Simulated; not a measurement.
# Y2Au: candidate structures, part 2 of 4

2 trial structures of Y2Au are relaxed, then compared.

DFT PBE, scalar-relativistic, plane waves, PAW. The steps go on from the part before.

### 3 The relaxation (candidate A)

Contents of input.yaml:

```yaml
crystal:
  lattice:
    - [-3.6170246986, 3.6170246986, 3.0108155446]
    - [3.6170246986, -3.6170246986, 3.0108155446]
    - [3.6170246986, 3.6170246986, -3.0108155446]
  atoms:
    - { symbol: "Y", position: [0.667, 0.167, 0.834] }
    - { symbol: "Y", position: [0.167, 0.333, 0.5] }
    - { symbol: "Y", position: [0.333, 0.833, 0.166] }
    - { symbol: "Y", position: [0.833, 0.667, 0.5] }
    - { symbol: Au, position: [0.25, 0.25, 0.0] }
    - { symbol: Au, position: [0.75, 0.75, 0.0] }
basis:
  ecutwfc: 420
kpoints:
  mp_grid: { grid: [8, 8, 8] }
hamiltonian:
  xc: pbe
scf:
  occupations: { method: gaussian, width: 0.1 }
output:
  forces: true
  stress: true
  eigenvalues: true
relax:
  adjacent_minimum: "off"
  f_tol: 0.01
  max_steps: 80
  cell: { stress_tol: 0.05 }
```

Launch:

```console
dft run input.yaml --threads 1 --pin off --max-ram 2560MiB --backend cpu --events-out ev --progress --plain --runs-dir out
```

What it wrote:

```text
Warning: RAYON_NUM_THREADS=1 ignored (pool sized by the plan → 1); use --threads N
Engine: dft, aarch64-unknown-linux-gnu
Pseudopotentials: kind: paw
Pseudopotential: Y, paw, valence charge 11, recommended cutoff 420 eV (normal), Y.paw
Pseudopotential: Au, paw, valence charge 19, recommended cutoff 420 eV (normal), Au.paw
Functional definition: PBE
  parameter kappa = 0.804
  parameter beta = 0.06672455060314922
  exchange = pbe_x(kappa = kappa, mu = beta*pi^2/3)
  correlation = pbe_c(beta = beta)
Crystal: 6 atoms, lattice volume = 157.560 Å³
Basis set: ecut = 420 eV, 3067 PW (Γ), exchange–correlation on 80×80×80 points (8 copies of the dense FFT grid, shifted against one another)
Bands: 50, of which v1, the nominal top of the filled ones, is band 41 counted from 1 (40 counted from 0)
Symmetry: 16 space group operations
Space group: I4/mcm (ITA 140), of the structure as read, at distance tolerance 5.4e-5 Å
k-points: 59 of 512
Non-local potential: Y, projectors of the file, l = 0: 3, l = 1: 2, l = 2: 2, l = 3: 1
Non-local potential: Au, projectors of the file, l = 0: 3, l = 1: 2, l = 2: 2, l = 3: 1
PAW form: soft (Blöchl's): semilocal exchange-correlation on the pseudo side does not see the compensation charge
PAW one-centre angular grid: Y, 590 points (default); XC on 64 Gauss nodes
PAW one-centre angular grid: Au, 590 points (default); XC on 64 Gauss nodes
Initial density: superposition of atomic densities (neutral atoms: chi_scale 0, normalization atom), corrected by the library's trained network
Initial wavefunctions: pseudopotential atomic-orbital guess
Functional: x = pbe(κ = 0.804, μ = 0.2195149727645171), c = pbe(β = 0.06672455060314922)
SCF iter   1: F=—  HF=-41696.527373 eV  |F-HF|=—  |Δ(HF+E_count)|=         —  Δρ=3.23e-3  dr2=1.81e-2  ethr=1.77e-3  ⟨swp⟩=5.2  Hψ=9763  notcnv=0
preconditioner: auto → Kerker (q_TF=auto, 2.447 Å⁻¹)  [metal: Δε(μ)=0.011 eV  Ē_g=5.030 eV  σ=0.100 eV  W_gap=0.06  n_scr=42 (ndim 8)  ℏωp=17.2 eV  f_vac=0.000  D(μ)=11.55/eV (n_scr^D=122)]
SCF iter   2: F=—  HF=-41696.530944 eV  |F-HF|=—  |Δ(HF+E_count)|=   3.57e-3  Δρ=1.98e-3  dr2=6.13e-3  ethr=2.21e-5  ⟨swp⟩=1.9  Hψ=4131  notcnv=0
SCF iter   3: F=—  HF=-41696.530896 eV  |F-HF|=—  |Δ(HF+E_count)|=   4.79e-5  Δρ=4.39e-4  dr2=5.35e-4  ethr=7.48e-6  ⟨swp⟩=2.1  Hψ=3596  notcnv=0
SCF iter   4: F=—  HF=-41696.530866 eV  |F-HF|=—  |Δ(HF+E_count)|=   2.99e-5  Δρ=1.90e-4  dr2=9.89e-5  ethr=6.53e-7  ⟨swp⟩=2.0  Hψ=3711  notcnv=0
SCF iter   5: F=—  HF=-41696.530857 eV  |F-HF|=—  |Δ(HF+E_count)|=   8.87e-6  Δρ=6.81e-5  dr2=8.75e-6  ethr=1.21e-7  ⟨swp⟩=2.1  Hψ=3335  notcnv=0
SCF iter   6: F=—  HF=-41696.530856 eV  |F-HF|=—  |Δ(HF+E_count)|=   1.41e-6  Δρ=1.61e-5  dr2=4.62e-7  ethr=1.07e-8  ⟨swp⟩=2.2  Hψ=4249  notcnv=0
SCF iter   7: F=-41696.530856 eV  HF=-41696.530856 eV  |F-HF|=4.76e-9  |Δ(HF+E_count)|=   4.34e-8  Δρ=3.14e-6  dr2=1.76e-8  ethr=1.22e-10  ⟨swp⟩=9.6  Hψ=11039  notcnv=0
SCF 1 converged in 7 iterations: F = -41696.530856 eV  dr2 = 1.76e-8
relax step   1: F+E_penalty+E_count = -41696.53085565 eV  Δ(F+E_penalty+E_count) = +0.000e0 eV  max|allowed force component| = 9.231e-2 eV/Å  Δτ_max = 0.0000 Å  P = +1.965 GPa  Ω = 157.560 Å³  (7 SCF iters, dr2 threshold 1.00e-7 eV, accepted)
Crystal: 6 atoms, lattice volume = 165.493 Å³
Basis set: ecut = 420 eV, 3171 PW (Γ), exchange–correlation on 80×80×80 points (8 copies of the dense FFT grid, shifted against one another)
Initial density: handed on by an earlier stage of this run
Initial wavefunctions: those handed on with the density
iter 1 solved again at ethr=1.02e-3 eV; its pass at ethr=3.10e-3 eV (dr2=8.38e-1 eV) is discarded
SCF iter   1: F=—  HF=-41696.850488 eV  |F-HF|=—  |Δ(HF+E_count)|=         —  Δρ=1.10e-2  dr2=8.48e-1  ethr=1.02e-3  ⟨swp⟩=1.1  Hψ=14239  notcnv=0
preconditioner: auto → Kerker (q_TF=auto, 2.427 Å⁻¹)  [metal: Δε(μ)=0.005 eV  Ē_g=5.215 eV  σ=0.100 eV  W_gap=0.03  n_scr=42 (ndim 8)  ℏωp=16.8 eV  f_vac=0.000  D(μ)=9.71/eV (n_scr^D=86)]
SCF iter   2: F=—  HF=-41696.723651 eV  |F-HF|=—  |Δ(HF+E_count)|=   1.27e-1  Δρ=5.25e-3  dr2=2.03e-1  ethr=1.02e-3  ⟨swp⟩=2.0  Hψ=3254  notcnv=0
SCF iter   3: F=—  HF=-41696.684724 eV  |F-HF|=—  |Δ(HF+E_count)|=   3.89e-2  Δρ=1.49e-3  dr2=1.52e-2  ethr=2.48e-4  ⟨swp⟩=2.0  Hψ=3664  notcnv=0  defer=4
SCF iter   4: F=—  HF=-41696.681739 eV  |F-HF|=—  |Δ(HF+E_count)|=   2.98e-3  Δρ=4.20e-4  dr2=4.79e-4  ethr=1.86e-5  ⟨swp⟩=2.0  Hψ=3849  notcnv=0  defer=4
SCF iter   5: F=—  HF=-41696.681632 eV  |F-HF|=—  |Δ(HF+E_count)|=   1.07e-4  Δρ=9.79e-5  dr2=2.39e-5  ethr=5.84e-7  ⟨swp⟩=2.6  Hψ=4808  notcnv=0  defer=4
SCF iter   6: F=—  HF=-41696.681630 eV  |F-HF|=—  |Δ(HF+E_count)|=   2.44e-6  Δρ=2.48e-5  dr2=1.85e-6  ethr=2.91e-8  ⟨swp⟩=2.0  Hψ=3890  notcnv=0  defer=5
SCF iter   7: F=-41696.681630 eV  HF=-41696.681630 eV  |F-HF|=4.13e-9  |Δ(HF+E_count)|=   1.28e-7  Δρ=4.04e-6  dr2=2.52e-8  ethr=7.32e-10  ⟨swp⟩=10.1  Hψ=11663  notcnv=0
SCF 2 converged in 7 iterations: F = -41696.681630 eV  dr2 = 2.52e-8
relax step   2: F+E_penalty+E_count = -41696.68162964 eV  Δ(F+E_penalty+E_count) = -1.508e-1 eV  max|allowed force component| = 6.616e-2 eV/Å  Δτ_max = 0.0572 Å  P = -0.966 GPa  Ω = 165.493 Å³  energy of the carried Pulay correction = -7.988e-4 eV  (7 SCF iters, dr2 threshold 6.00e-7 eV, accepted)
Crystal: 6 atoms, lattice volume = 165.709 Å³
Basis set: ecut = 420 eV, 3199 PW (Γ), exchange–correlation on 80×80×80 points (8 copies of the dense FFT grid, shifted against one another)
iter 1 solved again at ethr=5.12e-5 eV; its pass at ethr=3.10e-3 eV (dr2=4.20e-2 eV) is discarded
SCF iter   1: F=—  HF=-41696.745196 eV  |F-HF|=—  |Δ(HF+E_count)|=         —  Δρ=3.48e-3  dr2=4.17e-2  ethr=5.12e-5  ⟨swp⟩=1.0  Hψ=14257  notcnv=0
preconditioner: auto → Kerker (q_TF=auto, 2.426 Å⁻¹)  [metal: Δε(μ)=0.001 eV  Ē_g=4.970 eV  σ=0.100 eV  W_gap=0.01  n_scr=42 (ndim 8)  ℏωp=16.8 eV  f_vac=0.000  D(μ)=9.94/eV (n_scr^D=86)]
SCF iter   2: F=—  HF=-41696.738944 eV  |F-HF|=—  |Δ(HF+E_count)|=   6.25e-3  Δρ=2.10e-3  dr2=1.73e-2  ethr=5.09e-5  ⟨swp⟩=1.0  Hψ=2950  notcnv=0
SCF iter   3: F=—  HF=-41696.734711 eV  |F-HF|=—  |Δ(HF+E_count)|=   4.23e-3  Δρ=3.54e-4  dr2=2.51e-4  ethr=2.11e-5  ⟨swp⟩=2.0  Hψ=3975  notcnv=0
SCF iter   4: F=—  HF=-41696.734696 eV  |F-HF|=—  |Δ(HF+E_count)|=   1.57e-5  Δρ=7.55e-5  dr2=1.41e-5  ethr=3.06e-7  ⟨swp⟩=2.3  Hψ=3794  notcnv=0
SCF iter   5: F=-41696.734695 eV  HF=-41696.734695 eV  |F-HF|=6.81e-9  |Δ(HF+E_count)|=   5.58e-7  Δρ=1.92e-5  dr2=5.55e-7  ethr=7.32e-10  ⟨swp⟩=5.9  Hψ=14261  notcnv=0
SCF 3 converged in 5 iterations: F = -41696.734695 eV  dr2 = 5.55e-7
relax step   3: F+E_penalty+E_count = -41696.73469522 eV  Δ(F+E_penalty+E_count) = -5.307e-2 eV  max|allowed force component| = 3.759e-2 eV/Å  Δτ_max = 0.0348 Å  P = -0.832 GPa  Ω = 165.709 Å³  energy of the carried Pulay correction = -8.201e-4 eV  (5 SCF iters, dr2 threshold 6.00e-7 eV, accepted)
Crystal: 6 atoms, lattice volume = 164.110 Å³
Basis set: ecut = 420 eV, 3175 PW (Γ), exchange–correlation on 80×80×80 points (8 copies of the dense FFT grid, shifted against one another)
iter 1 solved again at ethr=1.53e-5 eV; its pass at ethr=3.10e-3 eV (dr2=1.25e-2 eV) is discarded
SCF iter   1: F=—  HF=-41696.745975 eV  |F-HF|=—  |Δ(HF+E_count)|=         —  Δρ=2.16e-3  dr2=1.16e-2  ethr=1.53e-5  ⟨swp⟩=1.5  Hψ=13931  notcnv=0
preconditioner: auto → Kerker (q_TF=auto, 2.430 Å⁻¹)  [metal: Δε(μ)=0.005 eV  Ē_g=4.965 eV  σ=0.100 eV  W_gap=0.03  n_scr=42 (ndim 8)  ℏωp=16.9 eV  f_vac=0.000  D(μ)=9.56/eV (n_scr^D=86)]
SCF iter   2: F=—  HF=-41696.743469 eV  |F-HF|=—  |Δ(HF+E_count)|=   2.51e-3  Δρ=8.92e-4  dr2=1.84e-3  ethr=1.41e-5  ⟨swp⟩=2.0  Hψ=3611  notcnv=0
SCF iter   3: F=—  HF=-41696.743064 eV  |F-HF|=—  |Δ(HF+E_count)|=   4.05e-4  Δρ=3.93e-4  dr2=4.89e-4  ethr=2.24e-6  ⟨swp⟩=2.4  Hψ=4343  notcnv=0
SCF iter   4: F=—  HF=-41696.742944 eV  |F-HF|=—  |Δ(HF+E_count)|=   1.21e-4  Δρ=8.35e-5  dr2=2.63e-5  ethr=5.96e-7  ⟨swp⟩=2.7  Hψ=5060  notcnv=0
SCF iter   5: F=—  HF=-41696.742939 eV  |F-HF|=—  |Δ(HF+E_count)|=   4.56e-6  Δρ=3.36e-5  dr2=2.06e-6  ethr=3.21e-8  ⟨swp⟩=2.0  Hψ=3920  notcnv=0
SCF iter   6: F=-41696.742939 eV  HF=-41696.742939 eV  |F-HF|=4.23e-8  |Δ(HF+E_count)|=   3.52e-7  Δρ=6.24e-6  dr2=8.73e-8  ethr=7.32e-10  ⟨swp⟩=6.1  Hψ=11053  notcnv=0
SCF 4 converged in 6 iterations: F = -41696.742939 eV  dr2 = 8.73e-8
relax step   4: F+E_penalty+E_count = -41696.74293879 eV  Δ(F+E_penalty+E_count) = -8.244e-3 eV  max|allowed force component| = 1.821e-2 eV/Å  Δτ_max = 0.0208 Å  P = -0.064 GPa  Ω = 164.110 Å³  energy of the carried Pulay correction = -6.624e-4 eV  (6 SCF iters, dr2 threshold 6.00e-7 eV, accepted)
Crystal: 6 atoms, lattice volume = 163.736 Å³
Basis set: ecut = 420 eV, 3159 PW (Γ), exchange–correlation on 80×80×80 points (8 copies of the dense FFT grid, shifted against one another)
iter 1 solved again at ethr=3.92e-6 eV; its pass at ethr=3.10e-3 eV (dr2=3.21e-3 eV) is discarded
SCF iter   1: F=—  HF=-41696.744005 eV  |F-HF|=—  |Δ(HF+E_count)|=         —  Δρ=6.95e-4  dr2=3.31e-3  ethr=3.92e-6  ⟨swp⟩=2.0  Hψ=11028  notcnv=0
preconditioner: auto → Kerker (q_TF=auto, 2.431 Å⁻¹)  [metal: Δε(μ)=0.016 eV  Ē_g=4.980 eV  σ=0.100 eV  W_gap=0.09  n_scr=42 (ndim 8)  ℏωp=16.9 eV  f_vac=0.000  D(μ)=9.78/eV (n_scr^D=86)]
SCF iter   2: F=—  HF=-41696.743513 eV  |F-HF|=—  |Δ(HF+E_count)|=   4.92e-4  Δρ=3.62e-4  dr2=8.91e-4  ethr=3.92e-6  ⟨swp⟩=1.0  Hψ=2950  notcnv=0
SCF iter   3: F=—  HF=-41696.743327 eV  |F-HF|=—  |Δ(HF+E_count)|=   1.87e-4  Δρ=7.67e-5  dr2=3.91e-5  ethr=1.09e-6  ⟨swp⟩=2.0  Hψ=3277  notcnv=0
SCF iter   4: F=—  HF=-41696.743324 eV  |F-HF|=—  |Δ(HF+E_count)|=   2.82e-6  Δρ=2.87e-5  dr2=1.93e-6  ethr=4.76e-8  ⟨swp⟩=2.0  Hψ=3830  notcnv=0
SCF iter   5: F=—  HF=-41696.743321 eV  |F-HF|=—  |Δ(HF+E_count)|=   2.62e-6  Δρ=7.95e-6  dr2=1.70e-7  ethr=2.35e-9  ⟨swp⟩=2.1  Hψ=4057  notcnv=0
SCF iter   6: F=—  HF=-41696.743321 eV  |F-HF|=—  |Δ(HF+E_count)|=   1.97e-8  Δρ=2.90e-6  dr2=2.40e-8  ethr=2.78e-11  ⟨swp⟩=6.4  Hψ=11604  notcnv=0
SCF iter   7: F=-41696.743321 eV  HF=-41696.743321 eV  |F-HF|=4.58e-10  |Δ(HF+E_count)|=   3.87e-9  Δρ=5.08e-7  dr2=8.27e-10  ethr=2.78e-11  ⟨swp⟩=4.0  Hψ=8843  notcnv=0
SCF 5 converged in 7 iterations: F = -41696.743321 eV  dr2 = 8.27e-10
relax step   5: F+E_penalty+E_count = -41696.74332134 eV  Δ(F+E_penalty+E_count) = -3.826e-4 eV  max|allowed force component| = 5.712e-3 eV/Å  Δτ_max = 0.0087 Å  P = +0.030 GPa  Ω = 163.736 Å³  energy of the carried Pulay correction = -6.253e-4 eV  (7 SCF iters, dr2 threshold 2.28e-8 eV, accepted)
Initial wavefunctions: pseudopotential atomic-orbital guess (no wavefunctions were taken with the density)
iter 1 solved again at ethr=9.42e-7 eV; its pass at ethr=3.10e-3 eV (dr2=7.72e-4 eV) is discarded
SCF iter   1: F=—  HF=-41696.741304 eV  |F-HF|=—  |Δ(HF+E_count)|=         —  Δρ=6.91e-4  dr2=1.88e-5  ethr=9.42e-7  ⟨swp⟩=3.0  Hψ=16767  notcnv=0
preconditioner: auto → Kerker (q_TF=auto, 2.431 Å⁻¹)  [metal: Δε(μ)=0.012 eV  Ē_g=4.996 eV  σ=0.100 eV  W_gap=0.07  n_scr=42 (ndim 8)  ℏωp=16.9 eV  f_vac=0.000  D(μ)=9.71/eV (n_scr^D=86)]
SCF iter   2: F=—  HF=-41696.743336 eV  |F-HF|=—  |Δ(HF+E_count)|=   2.03e-3  Δρ=3.51e-4  dr2=4.84e-6  ethr=2.29e-8  ⟨swp⟩=1.9  Hψ=3550  notcnv=0
SCF iter   3: F=—  HF=-41696.744027 eV  |F-HF|=—  |Δ(HF+E_count)|=   6.92e-4  Δρ=3.17e-6  dr2=8.04e-9  ethr=5.90e-9  ⟨swp⟩=2.0  Hψ=3773  notcnv=0
SCF iter   4: F=—  HF=-41696.744027 eV  |F-HF|=—  |Δ(HF+E_count)|=   1.68e-8  Δρ=9.65e-7  dr2=1.15e-9  ethr=9.81e-12  ⟨swp⟩=2.0  Hψ=5420  notcnv=0
SCF iter   5: F=—  HF=-41696.744027 eV  |F-HF|=—  |Δ(HF+E_count)|=  4.15e-10  Δρ=3.64e-7  dr2=1.57e-10  ethr=1.41e-12  ⟨swp⟩=2.0  Hψ=3682  notcnv=0
SCF iter   6: F=-41696.744027 eV  HF=-41696.744027 eV  |F-HF|=2.18e-11  |Δ(HF+E_count)|=  1.02e-10  Δρ=6.41e-8  dr2=1.18e-11  ethr=1.00e-12  ⟨swp⟩=5.2  Hψ=9786  notcnv=0
SCF 6 converged in 6 iterations: F = -41696.744027 eV  dr2 = 1.18e-11
relax step   6: F+E_penalty+E_count = -41696.74402735 eV  Δ(F+E_penalty+E_count) = -7.060e-4 eV  max|allowed force component| = 5.724e-3 eV/Å  Δτ_max = 0.0000 Å  P = +0.036 GPa  Ω = 163.736 Å³  stress off target by 3.80e-2 GPa  SCF on the basis re-selected at this cell (its energy is not comparable with the rows above)  (6 SCF iters)
basis re-selected at this cell: Δ(F+E_penalty+E_count) = -7.060e-4 eV, ΔP = +0.006 GPa vs the last step (what re-selecting the basis moved, of the pressure what is left beyond the Pulay correction that the steps carried, after the strain that the cell walked since its last selection, with what the two solves' SCF thresholds leave and, on support functions, any second-order correction that the steps lacked; it is no measure of the basis error at this ecutwfc). This SCF's stress stands 3.80e-2 GPa from its target on what of the cell is left free (relax.cell.stress_tol is 5.00e-2 GPa) and its largest allowed force component is 5.72e-3 eV/Å (relax.f_tol is 1.00e-2 eV/Å): within both
SCF converged after 6 iterations
Free energy (F): -41696.744027 eV
Harris-Foulkes:  -41696.744027 eV  (|F-HF|=2.18e-11)
Internal energy: -41696.695474 eV  (E = F + TS)
E sigma→0 (E₀):  -41696.719751 eV
Entropy (-TS):   -0.048554 eV (-8.092 meV/atom)
Fermi energy:    11.998299 eV
--- Per-component energies (eV) ---
  E_band       = -1150.707544
  E_kinetic    = 2426.675831
  E_local      = -8134.607277  (includes V_loc(G=0)·N_el)
  E_nonlocal   = 339.570490
  E_hartree    = 3249.262105
  E_xc         = -1151.177788
  E_vxc        = -1349.048161  (∫ρ·V_xc dr)
  E_paw        = -30710.929785  (= ΣΔE_a)
  E_vpaw       = -931.825436  (= ΣTr[D̂ρ^β])
  E_aug_tail   = 0.002766  (compensation charges beyond the density's cutoff)
  E_ewald      = -7715.491816
  E_smearing   = -0.048554  (= −TS)
  E_closure    = 0.000000  (closes the sum)
  Σ components = -41696.744027   (vs F -41696.744027, Δ=0.00e0)
--- Forces (eV/Å), atoms counted from 1 ---
  atom   1  Y      0.00572366     0.00572366    -0.00000000
  atom   2  Y     -0.00572366     0.00572366     0.00000000
  atom   3  Y     -0.00572366    -0.00572366    -0.00000000
  atom   4  Y      0.00572366    -0.00572366     0.00000000
  atom   5  Au     0.00000000    -0.00000000     0.00000000
  atom   6  Au    -0.00000000     0.00000000     0.00000000
  max |Σ_I F_I| component: 9.54e-18 eV/Å
--- Stress (GPa, compression-positive) ---
        0.035687      -0.000000       0.000000
       -0.000000       0.035687       0.000000
       -0.000000       0.000000       0.037968
  P = ⅓ Tr σ = 0.0364 GPa (0.364 kbar)
--- Band table (eV; the first three rows and the last of 59) ---
  k-point 0: bands = ["-94.2524", "-94.2519", "-45.6526", "-45.6526", "-45.6508", "-45.6508", "-45.6424", "-45.6186", "-30.8989", "-30.8612", "-30.8457", "-30.8457", "-11.0847", "-10.9699", "-10.9699", "-10.9392", "-10.9392", "-10.9354", "-10.9051", "-10.7494", "-10.7340", "-10.7290", "-10.7290", "-10.6909", "5.1506", "6.5354", "6.5760", "6.5760", "6.9564", "7.1046", "7.1307", "7.2475", "7.2622", "7.5165", "7.5165", "9.6006", "10.5280", "11.4776", "11.8751", "11.8751", "11.9224", "12.2283", "12.2283", "12.2736", "12.2736", "12.7434", "13.3687", "13.5933", "14.1680", "15.1575"]
  k-point 1: bands = ["-94.2524", "-94.2519", "-45.6527", "-45.6527", "-45.6507", "-45.6507", "-45.6424", "-45.6186", "-30.8968", "-30.8620", "-30.8468", "-30.8457", "-11.0780", "-10.9834", "-10.9692", "-10.9431", "-10.9405", "-10.9226", "-10.8820", "-10.7669", "-10.7486", "-10.7300", "-10.7259", "-10.6911", "5.2422", "6.5440", "6.5919", "6.6110", "6.9655", "7.1184", "7.1430", "7.2290", "7.2506", "7.5215", "7.5508", "9.6236", "10.3706", "11.4515", "11.5652", "11.6817", "11.9291", "12.1817", "12.2919", "12.3107", "12.4838", "12.6798", "13.4020", "13.7302", "14.3020", "14.9146"]
  k-point 2: bands = ["-94.2524", "-94.2519", "-45.6527", "-45.6526", "-45.6507", "-45.6507", "-45.6424", "-45.6186", "-30.8912", "-30.8640", "-30.8502", "-30.8456", "-11.0568", "-10.9968", "-10.9596", "-10.9521", "-10.9439", "-10.8948", "-10.8484", "-10.8018", "-10.7982", "-10.7307", "-10.7204", "-10.6919", "5.4741", "6.5379", "6.6700", "6.7028", "7.0143", "7.1147", "7.1801", "7.2140", "7.2432", "7.5284", "7.6099", "9.6875", "9.8427", "11.1347", "11.4092", "11.4566", "12.0211", "12.0628", "12.3411", "12.4563", "12.5285", "12.5621", "13.5116", "14.1308", "14.4671", "14.6025"]
  k-point 58: bands = ["-94.2524", "-94.2519", "-45.6527", "-45.6527", "-45.6507", "-45.6507", "-45.6424", "-45.6185", "-30.8695", "-30.8669", "-30.8669", "-30.8460", "-11.0901", "-11.0370", "-11.0271", "-10.9464", "-10.9464", "-10.8936", "-10.8503", "-10.7543", "-10.7509", "-10.7509", "-10.6962", "-10.6962", "6.1722", "6.7989", "6.7989", "6.9253", "7.1608", "7.1673", "7.2434", "7.4985", "7.6321", "7.6321", "7.8351", "9.2803", "9.5632", "9.5632", "10.1503", "11.5959", "11.5959", "11.6098", "11.8402", "12.8367", "13.5302", "13.5302", "13.6468", "13.9487", "13.9791", "14.2230"]
--- Relaxed structure (5 steps of the walk, 5 accepted, 1 SCFs on fresh bases) ---
  F+E_penalty+E_count = -41696.74402735 eV   max|allowed force component| = 5.724e-3 eV/Å   (the final SCF, on the basis selected at the relaxed cell)
  cell:  # Å, volume = 163.7359 Å³
    - [-3.5381571747470293, 3.5381571747470293, 3.2698629124967455]
    - [3.5381571747470293, -3.5381571747470293, 3.2698629124967455]
    - [3.5381571747470293, 3.5381571747470293, -3.2698629124967455]
  atoms:
    - { symbol: Y, position: [0.6771768943491157, 0.1771768943491156, 0.8543537886982313] }
    - { symbol: Y, position: [0.1771768943491156, 0.32282310565088446, 0.5] }
    - { symbol: Y, position: [0.3228231056508845, 0.8228231056508846, 0.14564621130176886] }
    - { symbol: Y, position: [0.8228231056508846, 0.6771768943491157, 0.5] }
    - { symbol: Au, position: [0.25000000000000006, 0.25000000000000006, 7.993326101460532e-20] }
    - { symbol: Au, position: [0.75, 0.75, 7.993326101460538e-20] }
```

Run time: 3.3 min. Hardware: 1 thread of Arm Neoverse V1, shared host; peak memory 0.62 GiB.

Step by step:

```
step  energy from step 1 (eV/cell)  largest force component (eV/Å)  pressure (GPa)  volume (Å³)
   1                        0.0000                          0.0923            1.97       157.56
   2                       -0.1508                          0.0662           -0.97       165.49
   3                       -0.2038                          0.0376           -0.83       165.71
   4                       -0.2121                          0.0182           -0.06       164.11
   5                       -0.2125                          0.0057            0.03       163.74
   6                       -0.2132                          0.0057            0.04       163.74
```

Step 1 is the start. Step 6 repeats the geometry before it on a plane-wave basis chosen anew for that cell, so its energy need not be comparable with the rows above.

Lengths and angles in the start's conventional setting:

|  | before | after | change |
| --- | --- | --- | --- |
| a (Å) | 7.234 | 7.076 | -2.2 % |
| b (Å) | 7.234 | 7.076 | -2.2 % |
| c (Å) | 6.022 | 6.540 | +8.6 % |
| volume (Å³/atom) | 26.26 | 27.29 | +3.9 % |
| shortest distance (Å) | 3.011 | 3.076 | +2.2 % |
| space group (0.01 Å) | I4/mcm | I4/mcm | same |

Forces and stress were held to the start's 16 operations: a distortion of lower symmetry was not tested.

### 4 Candidate B: ThAs2 type (P4/nmm, No. 129)

The structure is tetragonal, space group P4/nmm (No. 129). Conventional cell: a = 4.201 Å, b = 4.201 Å, c = 8.817 Å, α = 90.00°, β = 90.00°, γ = 90.00°. Y (site symmetry -4m2) is surrounded by 4 Y at 2.97 Å and 4 Au at 3.24 Å. Y (site symmetry 4mm) is surrounded by 5 Au at 3.05 to 3.17 Å. Around Au (site symmetry 4mm) lie 9 Y at 3.05 to 3.24 Å.

```
Y Au
1.0
     4.20108    0.00000    0.00000
     0.00000    4.20108    0.00000
     0.00000    0.00000    8.81650
Y Au
4 2
Direct
  0.00000 0.00000 0.00000
  0.50000 0.50000 0.00000
  0.50000 0.00000 0.64000
  0.00000 0.50000 0.36000
  0.50000 0.00000 0.28000
  0.00000 0.50000 0.72000
```

[end of part 2 of 4]
